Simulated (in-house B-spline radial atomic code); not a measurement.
# Lr²⁹⁺: excited configurations in jj coupling

Aim: the energies of several excited configurations of Lr²⁹⁺ above a reference configuration, each from its own self-consistent run.

The numbers are computed with in-house B-spline radial atomic code version 1 (Dirac-Hartree-Fock, average of configuration, Fermi nucleus, basis-set limit), except any that are marked as measured or tabulated.

### Step 1. What is computed

```
element       : lawrencium (Z = 103)
charge        : +29
electrons     : 74
configuration : 1s2 2s2 2p6 3s2 3p6 3d10 4s2 4p6 4d10 4f14 5s2 5p6 5d-4 5d+2
Hamiltonian   : Dirac-Coulomb
nucleus       : Fermi, rms radius 5.947 fm
```

In configurations, a minus sign after the shell means j = l − 1/2 and a plus sign j = l + 1/2; the count of electrons follows.

The run's settings:

```ini
Z = 103
electrons = 74.0
configuration = 1s2 2s2 2p6 3s2 3p6 3d10 4s2 4p6 4d10 4f14 5s2 5p6 5d-4 5d+2
hamiltonian = dirac
method = hf
spin_polarised = False
nucleus = fermi
rms_radius = 5.946506266393366
mass_number = 266
atomic_mass = 266.119874
speed_of_light = 137.035999084
```

The reference is known from an earlier run: -37366.010833 hartree in all. Up to eight levels, counted from the top:

```csv
orbital,occupation,energy (eV),<r> (bohr)
4d5/2,6,-1939.56,0.3022
4f5/2,6,-1506.68,0.2824
4f7/2,8,-1482.93,0.2873
5s1/2,2,-1289.48,0.5186
5p1/2,2,-1197.51,0.5281
5p3/2,4,-1051.98,0.5887
5d3/2,4,-911.60,0.6123
5d5/2,2,-887.42,0.6294
```

### Step 2. 1s2 2s2 2p6 3s2 3p6 3d10 4s2 4p6 4d10 4f14 5s2 5p-2 5p+3 5d+6 7g-1

Settings: those of step 1 with these lines changed.

```diff
@@ -2,3 +2,3 @@
 electrons = 74.0
-configuration = 1s2 2s2 2p6 3s2 3p6 3d10 4s2 4p6 4d10 4f14 5s2 5p6 5d-4 5d+2
+configuration = 1s2 2s2 2p6 3s2 3p6 3d10 4s2 4p6 4d10 4f14 5s2 5p-2 5p+3 5d+6 7g-1
 hamiltonian = dirac
```

From the run's result record (rounded, not every field):

```text
status: converged
iterations: 9
energy [hartree]: {"total": -37333.8331018, "kinetic": 49200.4591907, "nuclear": -97256.9548039, "coulomb": 11261.6285903, "exact_exchange": -538.966078845}
breit [hartree]: {"gaunt": 63.74817, "retardation": -6.59531, "frequency_dependence": -1.733395}
qed [hartree]: {"self_energy": 56.56486, "uehling": -17.0888, "wichmann_kroll": 1.018971}
recoil [hartree]: 0.04103376
total_with_corrections [hartree]: -37237.8775744
orbitals [hartree, bohr; first row names the columns]:
  - ["name", "occ", "eps", "<r>"]
  - ["1s1/2", 2.0, -5698.1726, 0.011431]
  - ["2s1/2", 2.0, -1146.6044, 0.047026]
  - ["2p1/2", 2.0, -1110.6225, 0.037385]
  - ["2p3/2", 4.0, -859.43161, 0.049199]
  - ["3s1/2", 2.0, -326.22714, 0.12318]
  - ["3p1/2", 2.0, -309.67536, 0.1149]
  - ["3p3/2", 4.0, -249.50752, 0.13587]
  - ["3d3/2", 4.0, -224.09832, 0.11654]
  - ["3d5/2", 6.0, -212.97121, 0.12245]
  - ["4s1/2", 2.0, -112.29737, 0.26433]
  - ["4p1/2", 2.0, -104.47082, 0.26095]
  - ["4p3/2", 4.0, -87.580028, 0.29875]
  - ["4d3/2", 4.0, -75.332238, 0.29135]
  - ["4d5/2", 6.0, -72.47267, 0.30126]
  - ["4f5/2", 6.0, -56.452238, 0.28173]
  - ["4f7/2", 8.0, -55.649453, 0.2868]
  - ["5s1/2", 2.0, -48.174511, 0.51634]
  - ["5p1/2", 2.0, -44.414409, 0.52422]
  - ["5p3/2", 3.0, -39.731237, 0.58514]
  - ["5d5/2", 6.0, -33.372229, 0.6252]
  - ["7g7/2", 1.0, -10.05424, 1.8865]
sum_r [bohr^k]: {"-1": 944.631, "1": 21.28643, "2": 12.43272}
energy_minus_base [hartree]: 32.1777311
energy_minus_base_with_corrections [hartree]: 32.0920512
```

It took 1 s on 1 thread, shared host.

energy_minus_base is the energy less that of the reference run.

### Step 3. 1s2 2s2 2p6 3s2 3p6 3d10 4s2 4p6 4d10 4f14 5s2 5p6 5d-1 5d+5

Settings: those of step 2 with these lines changed.

```diff
@@ -2,3 +2,3 @@
 electrons = 74.0
-configuration = 1s2 2s2 2p6 3s2 3p6 3d10 4s2 4p6 4d10 4f14 5s2 5p-2 5p+3 5d+6 7g-1
+configuration = 1s2 2s2 2p6 3s2 3p6 3d10 4s2 4p6 4d10 4f14 5s2 5p6 5d-1 5d+5
 hamiltonian = dirac
```

Main fields:

```text
status: converged
iterations: 9
energy [hartree]: {"total": -37363.5013271, "kinetic": 49233.317409, "nuclear": -97394.6763641, "coulomb": 11338.6859287, "exact_exchange": -540.828300692}
breit [hartree]: {"gaunt": 63.81376, "retardation": -6.605528, "frequency_dependence": -1.739367}
qed [hartree]: {"self_energy": 56.56977, "uehling": -17.0876, "wichmann_kroll": 1.018913}
recoil [hartree]: 0.04104981
total_with_corrections [hartree]: -37267.4903304
orbitals [hartree, bohr; first row names the columns]:
  - ["name", "occ", "eps", "<r>"]
  - ["1s1/2", 2.0, -5696.8435, 0.011431]
  - ["2s1/2", 2.0, -1145.3655, 0.047027]
  - ["2p1/2", 2.0, -1109.3723, 0.037388]
  - ["2p3/2", 4.0, -858.19288, 0.049201]
  - ["3s1/2", 2.0, -325.09581, 0.12319]
  - ["3p1/2", 2.0, -308.53368, 0.11492]
  - ["3p3/2", 4.0, -248.3902, 0.13587]
  - ["3d3/2", 4.0, -222.97485, 0.11655]
  - ["3d5/2", 6.0, -211.82192, 0.12248]
  - ["4s1/2", 2.0, -111.27341, 0.26441]
  - ["4p1/2", 2.0, -103.4479, 0.26103]
  - ["4p3/2", 4.0, -86.580086, 0.29861]
  - ["4d3/2", 4.0, -74.337928, 0.29157]
  - ["4d5/2", 6.0, -71.438308, 0.30206]
  - ["4f5/2", 6.0, -55.426664, 0.2822]
  - ["4f7/2", 8.0, -54.61644, 0.28727]
  - ["5s1/2", 2.0, -47.44264, 0.5184]
  - ["5p1/2", 2.0, -43.717973, 0.52674]
  - ["5p3/2", 4.0, -38.89087, 0.58838]
  - ["5d3/2", 1.0, -33.504304, 0.6115]
  - ["5d5/2", 5.0, -32.686766, 0.62875]
sum_r [bohr^k]: {"-1": 945.9681, "1": 20.02374, "2": 8.799044}
energy_minus_base [hartree]: 2.50950578
energy_minus_base_with_corrections [hartree]: 2.47929523
```

Run time: 0.94 s. Hardware: 1 thread, shared host.

### Step 4. Configuration 1s2 2s2 2p6 3s2 3p6 3d10 4s2 4p6 4d10 4f14 5s2 5p6 5d+6

Settings: those of step 3 with these lines changed.

```diff
@@ -2,3 +2,3 @@
 electrons = 74.0
-configuration = 1s2 2s2 2p6 3s2 3p6 3d10 4s2 4p6 4d10 4f14 5s2 5p6 5d-1 5d+5
+configuration = 1s2 2s2 2p6 3s2 3p6 3d10 4s2 4p6 4d10 4f14 5s2 5p6 5d+6
 hamiltonian = dirac
```

Main fields:

```text
status: converged
iterations: 9
energy [hartree]: {"total": -37362.712245, "kinetic": 49230.8300364, "nuclear": -97389.0049957, "coulomb": 11337.7417689, "exact_exchange": -542.279054635}
breit [hartree]: {"gaunt": 63.80366, "retardation": -6.605567, "frequency_dependence": -1.740049}
qed [hartree]: {"self_energy": 56.57182, "uehling": -17.0877, "wichmann_kroll": 1.018919}
recoil [hartree]: 0.04104864
total_with_corrections [hartree]: -37266.7101188
orbitals [hartree, bohr; first row names the columns]:
  - ["name", "occ", "eps", "<r>"]
  - ["1s1/2", 2.0, -5696.8997, 0.011431]
  - ["2s1/2", 2.0, -1145.4133, 0.047027]
  - ["2p1/2", 2.0, -1109.4054, 0.037387]
  - ["2p3/2", 4.0, -858.25191, 0.049201]
  - ["3s1/2", 2.0, -325.13214, 0.12319]
  - ["3p1/2", 2.0, -308.56495, 0.11492]
  - ["3p3/2", 4.0, -248.42915, 0.13587]
  - ["3d3/2", 4.0, -222.99013, 0.11656]
  - ["3d5/2", 6.0, -211.87122, 0.12247]
  - ["4s1/2", 2.0, -111.30609, 0.2644]
  - ["4p1/2", 2.0, -103.46036, 0.26107]
  - ["4p3/2", 4.0, -86.617414, 0.29859]
  - ["4d3/2", 4.0, -74.334016, 0.29161]
  - ["4d5/2", 6.0, -71.491635, 0.30159]
  - ["4f5/2", 6.0, -55.44515, 0.28213]
  - ["4f7/2", 8.0, -54.655767, 0.28728]
  - ["5s1/2", 2.0, -47.460689, 0.51834]
  - ["5p1/2", 2.0, -43.620995, 0.5263]
  - ["5p3/2", 4.0, -38.96772, 0.58827]
  - ["5d5/2", 6.0, -32.711149, 0.62894]
sum_r [bohr^k]: {"-1": 945.913, "1": 20.03752, "2": 8.818533}
energy_minus_base [hartree]: 3.29858783
energy_minus_base_with_corrections [hartree]: 3.25950686
```

Run time: 0.8 s. Hardware: 1 thread, shared host.

### Step 5. Energies above the reference

| net move | configuration | energy above the reference (eV) | with Breit, QED, recoil (eV) | largest <r> (bohr) |
| --- | --- | --- | --- | --- |
| 3×5d3/2 → 3×5d5/2 | 1s2 2s2 2p6 3s2 3p6 3d10 4s2 4p6 4d10 4f14 5s2 5p6 5d-1 5d+5 | 68.287 | 67.465 | 0.629 |
| 4×5d3/2 → 4×5d5/2 | 1s2 2s2 2p6 3s2 3p6 3d10 4s2 4p6 4d10 4f14 5s2 5p6 5d+6 | 89.759 | 88.696 | 0.629 |
| 4×5d3/2, 5p3/2 → 4×5d5/2, 7g7/2 | 1s2 2s2 2p6 3s2 3p6 3d10 4s2 4p6 4d10 4f14 5s2 5p-2 5p+3 5d+6 7g-1 | 875.60 | 873.27 | 1.89 |

What this shows: The energies run from 68.287 eV (3×5d3/2 → 3×5d5/2) to 875.60 eV (4×5d3/2, 5p3/2 → 4×5d5/2, 7g7/2). These are averages over configurations, without correlation, not spectroscopic levels.
